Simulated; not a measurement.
# Li, Li53 defect cell: relaxing cell and atoms, single point and relaxing the atoms, part 2 of 2

Aim: for Li, Li53 defect cell, 4 runs in a chain (relaxing cell and atoms, single point and relaxing the atoms).

DFT PBE, scalar-relativistic, plane waves, PAW. Earlier steps stand in the parts before.

## Step 5: Relaxing cell and atoms

It takes the final geometry of step 4.

Input file input.yaml:

```yaml
crystal:
  lattice:
    - [10.3008188228, 0.0, 0.0]
    - [0.0, 10.3008188228, 0.0]
    - [0.0, 0.0, 10.3008188228]
  atoms:
    - { symbol: Li, position: [0.0, 0.0, 0.344959875] }
    - { symbol: Li, position: [0.0, 0.0, 0.655040125] }
    - { symbol: Li, position: [0.0, 0.344959875, 0.0] }
    - { symbol: Li, position: [0.0, 0.3306527526, 0.3306527526] }
    - { symbol: Li, position: [0.0, 0.3306527526, 0.6693472474] }
    - { symbol: Li, position: [0.0, 0.655040125, 0.0] }
    - { symbol: Li, position: [0.0, 0.6693472474, 0.3306527526] }
    - { symbol: Li, position: [0.0, 0.6693472474, 0.6693472474] }
    - { symbol: Li, position: [0.344959875, 0.0, 0.0] }
    - { symbol: Li, position: [0.3306527526, 0.0, 0.3306527526] }
    - { symbol: Li, position: [0.3306527526, 0.0, 0.6693472474] }
    - { symbol: Li, position: [0.3306527526, 0.3306527526, 0.0] }
    - { symbol: Li, position: [0.3293199978, 0.3293199978, 0.3293199978] }
    - { symbol: Li, position: [0.3293199978, 0.3293199978, 0.6706800022] }
    - { symbol: Li, position: [0.3306527526, 0.6693472474, 0.0] }
    - { symbol: Li, position: [0.3293199978, 0.6706800022, 0.3293199978] }
    - { symbol: Li, position: [0.3293199978, 0.6706800022, 0.6706800022] }
    - { symbol: Li, position: [0.655040125, 0.0, 0.0] }
    - { symbol: Li, position: [0.6693472474, 0.0, 0.3306527526] }
    - { symbol: Li, position: [0.6693472474, 0.0, 0.6693472474] }
    - { symbol: Li, position: [0.6693472474, 0.3306527526, 0.0] }
    - { symbol: Li, position: [0.6706800022, 0.3293199978, 0.3293199978] }
    - { symbol: Li, position: [0.6706800022, 0.3293199978, 0.6706800022] }
    - { symbol: Li, position: [0.6693472474, 0.6693472474, 0.0] }
    - { symbol: Li, position: [0.6706800022, 0.6706800022, 0.3293199978] }
    - { symbol: Li, position: [0.6706800022, 0.6706800022, 0.6706800022] }
    - { symbol: Li, position: [0.1561553258, 0.1561553258, 0.1561553258] }
    - { symbol: Li, position: [0.1674943595, 0.1674943595, 0.5] }
    - { symbol: Li, position: [0.1561553258, 0.1561553258, 0.8438446742] }
    - { symbol: Li, position: [0.1674943595, 0.5, 0.1674943595] }
    - { symbol: Li, position: [0.1656899007, 0.5, 0.5] }
    - { symbol: Li, position: [0.1674943595, 0.5, 0.8325056405] }
    - { symbol: Li, position: [0.1561553258, 0.8438446742, 0.1561553258] }
    - { symbol: Li, position: [0.1674943595, 0.8325056405, 0.5] }
    - { symbol: Li, position: [0.1561553258, 0.8438446742, 0.8438446742] }
    - { symbol: Li, position: [0.5, 0.1674943595, 0.1674943595] }
    - { symbol: Li, position: [0.5, 0.1656899007, 0.5] }
    - { symbol: Li, position: [0.5, 0.1674943595, 0.8325056405] }
    - { symbol: Li, position: [0.5, 0.5, 0.1656899007] }
    - { symbol: Li, position: [0.5, 0.5, 0.5] }
    - { symbol: Li, position: [0.5, 0.5, 0.8343100993] }
    - { symbol: Li, position: [0.5, 0.8325056405, 0.1674943595] }
    - { symbol: Li, position: [0.5, 0.8343100993, 0.5] }
    - { symbol: Li, position: [0.5, 0.8325056405, 0.8325056405] }
    - { symbol: Li, position: [0.8438446742, 0.1561553258, 0.1561553258] }
    - { symbol: Li, position: [0.8325056405, 0.1674943595, 0.5] }
    - { symbol: Li, position: [0.8438446742, 0.1561553258, 0.8438446742] }
    - { symbol: Li, position: [0.8325056405, 0.5, 0.1674943595] }
    - { symbol: Li, position: [0.8343100993, 0.5, 0.5] }
    - { symbol: Li, position: [0.8325056405, 0.5, 0.8325056405] }
    - { symbol: Li, position: [0.8438446742, 0.8438446742, 0.1561553258] }
    - { symbol: Li, position: [0.8325056405, 0.8325056405, 0.5] }
    - { symbol: Li, position: [0.8438446742, 0.8438446742, 0.8438446742] }
scf:
  occupations: { method: methfessel_paxton, width: 0.1 }
output:
  forces: true
  stress: false
  eigenvalues: true
  write_density: true
  write_potential: true
  elf: true
  volumetric_format: npy
hamiltonian:
  xc: pbe
kpoints:
  mp_grid: { grid: [6, 6, 6] }
relax:
  f_tol: 0.01
  adjacent_minimum: "off"
  cell: { stress_tol: 0.02, fix: [shape] }
```

Launch:

```sh
$ dft run input.yaml --threads 4 --pin off --max-ram 14336MiB --backend cpu --events-out ev --progress --plain --runs-dir out
```

Standard output:

```text
Warning: RAYON_NUM_THREADS=4 ignored (pool sized by the plan → 4); use --threads N
Engine: dft, aarch64-unknown-linux-gnu
Pseudopotentials: kind: paw
Pseudopotential: Li, paw, valence charge 3, recommended cutoff 420 eV (normal), Li.paw
Functional definition: PBE
  parameter kappa = 0.804
  parameter beta = 0.06672455060314922
  exchange = pbe_x(kappa = kappa, mu = beta*pi^2/3)
  correlation = pbe_c(beta = beta)
Crystal: 53 atoms, lattice volume = 1092.988 Å³
Basis set: ecut = 420 eV, 21367 PW (Γ), exchange–correlation on 144×144×144 points (8 copies of the dense FFT grid, shifted against one another)
Bands: 133, of which v1, the nominal top of the filled ones, is band 80 counted from 1 (79 counted from 0)
Symmetry: 48 space group operations
Space group: Pm-3m (ITA 221), of the structure as read, at distance tolerance 1.0e-4 Å
k-points: 20 of 216
Non-local potential: Li, projectors of the file, l = 0: 3, l = 1: 2, l = 2: 1
PAW form: soft (Blöchl's): semilocal exchange-correlation on the pseudo side does not see the compensation charge
PAW one-centre angular grid: Li, 110 points (default); XC on 64 Gauss nodes
Initial density: superposition of atomic densities (neutral atoms: chi_scale 0, normalization atom), corrected by the library's trained network
Initial wavefunctions: pseudopotential atomic-orbital guess
Functional: x = pbe(κ = 0.804, μ = 0.2195149727645171), c = pbe(β = 0.06672455060314922)
SCF iter   1: F=—  HF=-10847.881356 eV  |F-HF|=—  |Δ(HF+E_count)|=         —  Δρ=3.46e-4  dr2=8.22e-3  ethr=1.77e-3  ⟨swp⟩=10.3  Hψ=16126  notcnv=0  defer=242
preconditioner: auto → Kerker (q_TF=auto, 1.979 Å⁻¹)  [metal: Δε(μ)=0.011 eV  Ē_g=3.933 eV  σ=0.100 eV  W_gap=0.09  n_scr=146 (ndim 8)  ℏωp=8.2 eV  f_vac=0.000  D(μ)=26.53/eV (n_scr^D=170)]
SCF iter   2: F=—  HF=-10847.883633 eV  |F-HF|=—  |Δ(HF+E_count)|=   2.28e-3  S|Δr|=    0.00e0  Δρ=2.85e-4  dr2=7.20e-3  ethr=5.17e-6  ⟨swp⟩=1.4  Hψ=3081  notcnv=0  defer=272
SCF iter   3: F=—  HF=-10847.882913 eV  |F-HF|=—  |Δ(HF+E_count)|=   7.20e-4  S|Δr|=    0.00e0  Δρ=1.47e-4  dr2=1.48e-3  ethr=4.53e-6  ⟨swp⟩=1.6  Hψ=1964  notcnv=0  defer=272
SCF iter   4: F=—  HF=-10847.882755 eV  |F-HF|=—  |Δ(HF+E_count)|=   1.58e-4  S|Δr|=    0.00e0  Δρ=3.06e-5  dr2=3.20e-5  ethr=9.30e-7  ⟨swp⟩=2.0  Hψ=2350  notcnv=0  defer=272
SCF iter   5: F=—  HF=-10847.882421 eV  |F-HF|=—  |Δ(HF+E_count)|=   3.34e-4  S|Δr|=    0.00e0  Δρ=9.70e-6  dr2=8.82e-6  ethr=2.02e-8  ⟨swp⟩=2.0  Hψ=2468  notcnv=0  defer=272
SCF iter   6: F=—  HF=-10847.882420 eV  |F-HF|=—  |Δ(HF+E_count)|=   9.47e-7  S|Δr|=    0.00e0  Δρ=4.99e-6  dr2=2.33e-6  ethr=5.55e-9  ⟨swp⟩=1.2  Hψ=1922  notcnv=0  defer=272
SCF iter   7: F=—  HF=-10847.882420 eV  |F-HF|=—  |Δ(HF+E_count)|=   2.93e-7  S|Δr|=    0.00e0  Δρ=2.93e-6  dr2=7.67e-7  ethr=1.47e-9  ⟨swp⟩=1.4  Hψ=1928  notcnv=0  defer=272
SCF iter   8: F=—  HF=-10847.882420 eV  |F-HF|=—  |Δ(HF+E_count)|=   1.07e-7  S|Δr|=    0.00e0  Δρ=1.42e-6  dr2=1.80e-7  ethr=4.82e-10  ⟨swp⟩=1.9  Hψ=2014  notcnv=0  defer=272
SCF iter   9: F=-10847.882420 eV  HF=-10847.882420 eV  |F-HF|=7.29e-9  |Δ(HF+E_count)|=   2.85e-8  S|Δr|=    0.00e0  Δρ=3.44e-7  dr2=9.70e-9  ethr=6.29e-11  ⟨swp⟩=19.4  Hψ=17311  notcnv=0
SCF 1 converged in 9 iterations: F = -10847.882420 eV  dr2 = 9.70e-9
relax step   1: F+E_penalty+E_count = -10847.88241993 eV  Δ(F+E_penalty+E_count) = +0.000e0 eV  max|allowed force component| = 2.028e-3 eV/Å  Δτ_max = 0.0000 Å  P = -0.119 GPa  Ω = 1092.988 Å³  fix = [alpha, beta, gamma, b/a, c/a]  (9 SCF iters, dr2 threshold 1.00e-7 eV, accepted)
[... 12 lines left out ...]
relax step   2: F+E_penalty+E_count = -10847.88609576 eV  Δ(F+E_penalty+E_count) = -3.676e-3 eV  max|allowed force component| = 1.326e-3 eV/Å  Δτ_max = 0.0023 Å  P = -0.018 GPa  Ω = 1084.703 Å³  energy of the carried Pulay correction = +5.466e-5 eV  fix = [alpha, beta, gamma, b/a, c/a]  (5 SCF iters, dr2 threshold 3.56e-8 eV, accepted)
[... 11 lines left out ...]
relax step   3: F+E_penalty+E_count = -10847.88603459 eV  Δ(F+E_penalty+E_count) = +6.117e-5 eV  max|allowed force component| = 1.316e-3 eV/Å  Δτ_max = 0.0000 Å  P = -0.018 GPa  Ω = 1084.703 Å³  fix = [alpha, beta, gamma, b/a, c/a]  stress off target by 1.77e-2 GPa on what of the cell is left free  SCF on the basis re-selected at this cell (its energy is not comparable with the rows above)  (6 SCF iters)
[... 1 line left out ...]
SCF converged after 6 iterations
Stability not checked: this state was not tested for a lower state beside it, because cold or Methfessel-Paxton smearing, or corrected tetrahedra, fill the levels in a way that the test cannot read (fill_not_monotonic; see scf.lower_state_search)
Free energy (F): -10847.886035 eV
Harris-Foulkes:  -10847.886035 eV  (|F-HF|=2.73e-11)
Internal energy: -10847.879100 eV  (E = F + TS)
E sigma→0 (E₀):  -10847.884301 eV
Entropy (-TS):   -0.006934 eV (-0.131 meV/atom)
Fermi energy:    1.015352 eV
--- Per-component energies (eV) ---
  E_band       = -4846.612446
  E_kinetic    = 1123.012043
  E_local      = -7050.815883  (includes V_loc(G=0)·N_el)
  E_nonlocal   = -1761.933479
  E_hartree    = 2099.410251
  E_xc         = -533.012148
  E_vxc        = -686.113208  (∫ρ·V_xc dr)
  E_paw        = -1113.577154  (= ΣΔE_a)
  E_vpaw       = -669.583019  (= ΣTr[D̂ρ^β])
  E_aug_tail   = 0.000658  (compensation charges beyond the density's cutoff)
  E_ewald      = -3610.963389
  E_smearing   = -0.006934  (= −TS)
  E_closure    = -0.000000  (closes the sum)
  Σ components = -10847.886035   (vs F -10847.886035, Δ=0.00e0)
--- Forces (eV/Å), atoms counted from 1 ---
  atom   1  Li    -0.00000000     0.00000000     0.00131622
  atom   2  Li    -0.00000000     0.00000000    -0.00131622
  atom   3  Li    -0.00000000     0.00131622     0.00000000
  atom   4  Li    -0.00000000    -0.00010617    -0.00010617
  atom   5  Li    -0.00000000    -0.00010617     0.00010617
  atom   6  Li     0.00000000    -0.00131622     0.00000000
  atom   7  Li     0.00000000     0.00010617    -0.00010617
  atom   8  Li     0.00000000     0.00010617     0.00010617
  atom   9  Li     0.00131622    -0.00000000     0.00000000
  atom  10  Li    -0.00010617    -0.00000000    -0.00010617
  atom  11  Li    -0.00010617    -0.00000000     0.00010617
  atom  12  Li    -0.00010617    -0.00010617     0.00000000
  atom  13  Li    -0.00040974    -0.00040974    -0.00040974
  atom  14  Li    -0.00040974    -0.00040974     0.00040974
  atom  15  Li    -0.00010617     0.00010617     0.00000000
  atom  16  Li    -0.00040974     0.00040974    -0.00040974
  atom  17  Li    -0.00040974     0.00040974     0.00040974
  atom  18  Li    -0.00131622     0.00000000     0.00000000
  atom  19  Li     0.00010617     0.00000000    -0.00010617
  atom  20  Li     0.00010617     0.00000000     0.00010617
  atom  21  Li     0.00010617    -0.00010617     0.00000000
  atom  22  Li     0.00040974    -0.00040974    -0.00040974
  atom  23  Li     0.00040974    -0.00040974     0.00040974
  atom  24  Li     0.00010617     0.00010617     0.00000000
  atom  25  Li     0.00040974     0.00040974    -0.00040974
  atom  26  Li     0.00040974     0.00040974     0.00040974
  atom  27  Li    -0.00006914    -0.00006914    -0.00006914
  atom  28  Li    -0.00015848    -0.00015848     0.00000000
  atom  29  Li    -0.00006914    -0.00006914     0.00006914
  atom  30  Li    -0.00015848     0.00000000    -0.00015848
  atom  31  Li     0.00075702     0.00000000     0.00000000
  atom  32  Li    -0.00015848     0.00000000     0.00015848
  atom  33  Li    -0.00006914     0.00006914    -0.00006914
  atom  34  Li    -0.00015848     0.00015848     0.00000000
  atom  35  Li    -0.00006914     0.00006914     0.00006914
  atom  36  Li     0.00000000    -0.00015848    -0.00015848
  atom  37  Li     0.00000000     0.00075702     0.00000000
  atom  38  Li     0.00000000    -0.00015848     0.00015848
  atom  39  Li    -0.00000000    -0.00000000     0.00075702
  atom  40  Li    -0.00000000     0.00000000     0.00000000
  atom  41  Li    -0.00000000    -0.00000000    -0.00075702
  atom  42  Li    -0.00000000     0.00015848    -0.00015848
  atom  43  Li    -0.00000000    -0.00075702    -0.00000000
  atom  44  Li    -0.00000000     0.00015848     0.00015848
  atom  45  Li     0.00006914    -0.00006914    -0.00006914
  atom  46  Li     0.00015848    -0.00015848     0.00000000
  atom  47  Li     0.00006914    -0.00006914     0.00006914
  atom  48  Li     0.00015848    -0.00000000    -0.00015848
  atom  49  Li    -0.00075702    -0.00000000     0.00000000
  atom  50  Li     0.00015848    -0.00000000     0.00015848
  atom  51  Li     0.00006914     0.00006914    -0.00006914
  atom  52  Li     0.00015848     0.00015848    -0.00000000
  atom  53  Li     0.00006914     0.00006914     0.00006914
  max |Σ_I F_I| component: 3.75e-18 eV/Å
--- Stress (GPa, compression-positive) ---
       -0.017695      -0.000000      -0.000000
       -0.000000      -0.017695       0.000000
        0.000000       0.000000      -0.017695
  P = ⅓ Tr σ = -0.0177 GPa (-0.177 kbar)
--- Band table (eV; the first three rows and the last of 20) ---
[... 4 lines left out ...]
--- Relaxed structure (2 steps of the walk, 2 accepted, 1 SCFs on fresh bases) ---
  F+E_penalty+E_count = -10847.88603459 eV   max|allowed force component| = 1.316e-3 eV/Å   (the final SCF, on the basis selected at the relaxed cell)
  cell:  # Å, volume = 1084.7033 Å³
    - [10.274727715001756, -1.2857833070593634e-97, 0.0]
    - [-1.2857833070593634e-97, 10.274727715001756, 0.0]
    - [0.0, 0.0, 10.274727715001756]
  atoms:
    - { symbol: Li, position: [1.211413725513258e-20, -2.7802937962599394e-21, 0.3449232816733198] }
    - { symbol: Li, position: [1.2114137255132602e-20, -2.78029379625994e-21, 0.6550767183266801] }
    - { symbol: Li, position: [1.2114137255132582e-20, 0.3449232816733198, -1.985924140185671e-21] }
    - { symbol: Li, position: [1.2114137255132623e-20, 0.3307592146290434, 0.3307592146290434] }
    - { symbol: Li, position: [1.2114137255132624e-20, 0.3307592146290434, 0.6692407853709564] }
    - { symbol: Li, position: [1.2114137255132594e-20, 0.6550767183266801, -1.9859241401856625e-21] }
    - { symbol: Li, position: [1.211413725513261e-20, 0.6692407853709564, 0.3307592146290434] }
    - { symbol: Li, position: [1.211413725513263e-20, 0.6692407853709564, 0.6692407853709564] }
    - { symbol: Li, position: [0.3449232816733198, -2.7802937962599383e-21, -1.9859241401856697e-21] }
    - { symbol: Li, position: [0.3307592146290434, -2.7802937962599563e-21, 0.3307592146290434] }
    - { symbol: Li, position: [0.3307592146290434, -2.7802937962599586e-21, 0.6692407853709564] }
    - { symbol: Li, position: [0.3307592146290434, 0.3307592146290434, -1.9859241401856764e-21] }
    - { symbol: Li, position: [0.32931697912619684, 0.32931697912619684, 0.32931697912619684] }
    - { symbol: Li, position: [0.32931697912619684, 0.32931697912619684, 0.670683020873803] }
    - { symbol: Li, position: [0.3307592146290434, 0.6692407853709564, -1.9859241401856674e-21] }
    - { symbol: Li, position: [0.32931697912619684, 0.670683020873803, 0.32931697912619684] }
    - { symbol: Li, position: [0.32931697912619684, 0.670683020873803, 0.670683020873803] }
    - { symbol: Li, position: [0.6550767183266801, -2.780293796259936e-21, -1.985924140185664e-21] }
    - { symbol: Li, position: [0.6692407853709564, -2.7802937962599387e-21, 0.3307592146290434] }
    - { symbol: Li, position: [0.6692407853709564, -2.7802937962599436e-21, 0.6692407853709564] }
    - { symbol: Li, position: [0.6692407853709564, 0.3307592146290434, -1.985924140185667e-21] }
    - { symbol: Li, position: [0.670683020873803, 0.32931697912619684, 0.32931697912619684] }
    - { symbol: Li, position: [0.670683020873803, 0.32931697912619684, 0.670683020873803] }
    - { symbol: Li, position: [0.6692407853709564, 0.6692407853709564, -1.9859241401856663e-21] }
    - { symbol: Li, position: [0.670683020873803, 0.670683020873803, 0.32931697912619684] }
    - { symbol: Li, position: [0.670683020873803, 0.670683020873803, 0.670683020873803] }
    - { symbol: Li, position: [0.15606558513728916, 0.15606558513728916, 0.15606558513728916] }
    - { symbol: Li, position: [0.16764920964846036, 0.16764920964846036, 0.5] }
    - { symbol: Li, position: [0.15606558513728916, 0.15606558513728916, 0.8439344148627108] }
    - { symbol: Li, position: [0.16764920964846036, 0.5, 0.16764920964846036] }
    - { symbol: Li, position: [0.16583609078607836, 0.5, 0.5] }
    - { symbol: Li, position: [0.16764920964846036, 0.5, 0.8323507903515396] }
    - { symbol: Li, position: [0.15606558513728916, 0.8439344148627108, 0.15606558513728916] }
    - { symbol: Li, position: [0.16764920964846036, 0.8323507903515396, 0.5] }
    - { symbol: Li, position: [0.15606558513728916, 0.8439344148627108, 0.8439344148627108] }
    - { symbol: Li, position: [0.5, 0.16764920964846036, 0.16764920964846036] }
    - { symbol: Li, position: [0.5, 0.16583609078607836, 0.5] }
    - { symbol: Li, position: [0.5, 0.16764920964846036, 0.8323507903515396] }
    - { symbol: Li, position: [0.5, 0.5, 0.16583609078607836] }
    - { symbol: Li, position: [0.5, 0.5, 0.5] }
    - { symbol: Li, position: [0.5, 0.5, 0.8341639092139216] }
    - { symbol: Li, position: [0.5, 0.8323507903515396, 0.16764920964846036] }
    - { symbol: Li, position: [0.5, 0.8341639092139216, 0.5] }
    - { symbol: Li, position: [0.5, 0.8323507903515396, 0.8323507903515396] }
    - { symbol: Li, position: [0.8439344148627108, 0.15606558513728916, 0.15606558513728916] }
    - { symbol: Li, position: [0.8323507903515396, 0.16764920964846036, 0.5] }
    - { symbol: Li, position: [0.8439344148627108, 0.15606558513728916, 0.8439344148627108] }
    - { symbol: Li, position: [0.8323507903515396, 0.5, 0.16764920964846036] }
    - { symbol: Li, position: [0.8341639092139216, 0.5, 0.5] }
    - { symbol: Li, position: [0.8323507903515396, 0.5, 0.8323507903515396] }
    - { symbol: Li, position: [0.8439344148627108, 0.8439344148627108, 0.15606558513728916] }
    - { symbol: Li, position: [0.8323507903515396, 0.8323507903515396, 0.5] }
    - { symbol: Li, position: [0.8439344148627108, 0.8439344148627108, 0.8439344148627108] }
```

It took 4.6 min on 4 threads of Arm Neoverse V2, shared host; peak memory 4.6 GiB.

Step by step:

| step | energy from step 1 (eV/cell) | largest force component (eV/Å) | pressure (GPa) | volume (Å³) |
| --- | --- | --- | --- | --- |
| 1 | 0.0000 | 0.0020 | -0.12 | 1092.99 |
| 2 | -0.0037 | 0.0013 | -0.02 | 1084.70 |
| 3 | -0.0036 | 0.0013 | -0.02 | 1084.70 |

Step 1 is the start. Step 3 repeats the geometry before it on a plane-wave basis chosen anew for that cell, so its energy need not be comparable with the rows above.

|  | before | after | change |
| --- | --- | --- | --- |
| a (Å) | 10.301 | 10.275 | -0.3 % |
| b (Å) | 10.301 | 10.275 | -0.3 % |
| c (Å) | 10.301 | 10.275 | -0.3 % |
| volume (Å³/atom) | 20.62 | 20.47 | -0.8 % |
| shortest distance (Å) | 2.916 | 2.911 | -0.2 % |
| space group (0.01 Å) | Pm-3m | Pm-3m | same |

The run keeps the 48 symmetry operations of the start, so it could not have lowered the symmetry.

Density in a lattice plane of the grid's cell (edges 10.27 and 10.27 Å, at 0.156 of the third edge), which holds Li.

Values in e/Å³, 12 rows by 12 columns:
```
0.04 0.04 0.11 0.05 0.06 0.05 0.07 0.05 0.06 0.05 0.11 0.04
0.05 0.11 6.73 0.05 0.05 0.06 7.69 0.06 0.05 0.05 6.73 0.11
0.06 0.05 0.05 0.05 0.05 0.05 0.07 0.05 0.05 0.05 0.05 0.05
0.06 0.06 0.05 0.05 0.05 0.05 0.05 0.05 0.05 0.05 0.05 0.06
0.06 0.05 0.06 0.05 0.05 0.05 0.06 0.05 0.05 0.05 0.06 0.05
0.06 0.07 7.69 0.07 0.05 0.06 8.49 0.06 0.05 0.07 7.69 0.07
0.06 0.05 0.06 0.05 0.05 0.05 0.06 0.05 0.05 0.05 0.06 0.05
0.06 0.06 0.05 0.05 0.05 0.05 0.05 0.05 0.05 0.05 0.05 0.06
0.06 0.05 0.05 0.05 0.05 0.05 0.07 0.05 0.05 0.05 0.05 0.05
0.05 0.11 6.73 0.05 0.05 0.06 7.69 0.06 0.05 0.05 6.73 0.11
0.04 0.04 0.11 0.05 0.06 0.05 0.07 0.05 0.06 0.05 0.11 0.04
0.04 0.04 0.05 0.06 0.06 0.06 0.06 0.06 0.06 0.06 0.05 0.04
```
Columns run along the first of these edges and rows up along the second, over one cell in 12 and 12 even steps from the bottom left corner. Atoms in the plane (fractional): Li at (0.16, 0.16), Li at (0.17, 0.50), Li at (0.16, 0.84), Li at (0.50, 0.17), Li at (0.50, 0.50), Li at (0.50, 0.83), Li at (0.84, 0.16), Li at (0.83, 0.50), Li at (0.84, 0.84).

ELF in the same plane.

Ten even steps from ' ' (0.03) to '@' (0.98):
```
++++--....--********++==--==++********--....--++
++--  ..::  ::****++..      ..++****::  ::..  --
++::  @@@@--  ++**==  **@@**  ==**++  --@@@@  ::
**==  --**  ..++**==  --%%--  ==**++..  **--  ==
****--    ..++****++--      --++****++..    --**
**********************++++++********************
************************************************
****++::....==******==......==******==....::++**
**++    ==    ++**++    ==    ++**++    ==    ++
**==  **@@##  ==**==  ##@@##  ==**==  ##@@**  ==
**++    ==    ++**++    ==    ++**++    ==    ++
****++::....==******==......==******==....::++**
************************************************
**********************++++++********************
****--    ..++****++--      --++****++..    --**
**==  --**  ..++**==  --%%--  ==**++..  **--  ==
++::  @@@@--  ++**==  **@@**  ==**++  --@@@@  ::
++--  ..::  ::****++..      ..++****::  ::..  --
++++--....--********++==--==++********--....--++
++++++++++******************************++++++++
```
Columns run along the first of these edges and rows up along the second, over one cell in 24 and 20 even steps from the bottom left corner. Atoms in the plane (fractional): Li at (0.16, 0.16), Li at (0.17, 0.50), Li at (0.16, 0.84), Li at (0.50, 0.17), Li at (0.50, 0.50), Li at (0.50, 0.83), Li at (0.84, 0.16), Li at (0.83, 0.50), Li at (0.84, 0.84).

Both are smooth fields of the valence electrons: close to the nuclei they are not physical.

Maxima of ELF outside the ion cores: 0.69 between the atoms, 1.9 Å from Li.

## Step 6: Results

The summary covers parts 1 to 2.

| step | system | set | k mesh | energy above the lowest (eV) | gap on the mesh (eV) | time |
| --- | --- | --- | --- | --- | --- | --- |
| 2 | Li | A | 20×20×20 | n/a | 0.00 | 4.4 s |
| 3 | Li | B | 6×6×6 | n/a | 0.00 | 76 s |
| 4 | Li53 defect cell | C | 6×6×6 | 0.004 | 0.00 | 4.7 min |
| 5 | Li53 defect cell | C | 6×6×6 | 0.000 | 0.00 | 4.6 min |

Energies compare only among runs of one formula, size, charge, level and basis; each such set counts from its lowest member. The letters name the sets, whose settings differ as the inputs show.

```
            quantity                                                                      value
relaxed cell, step 2  a = 3.434 Å, b = 3.434 Å, c = 3.434 Å, α = 90.00°, β = 90.00°, γ = 90.00°
```

In words: The values hold for the settings typed; their convergence was not tested in this session.
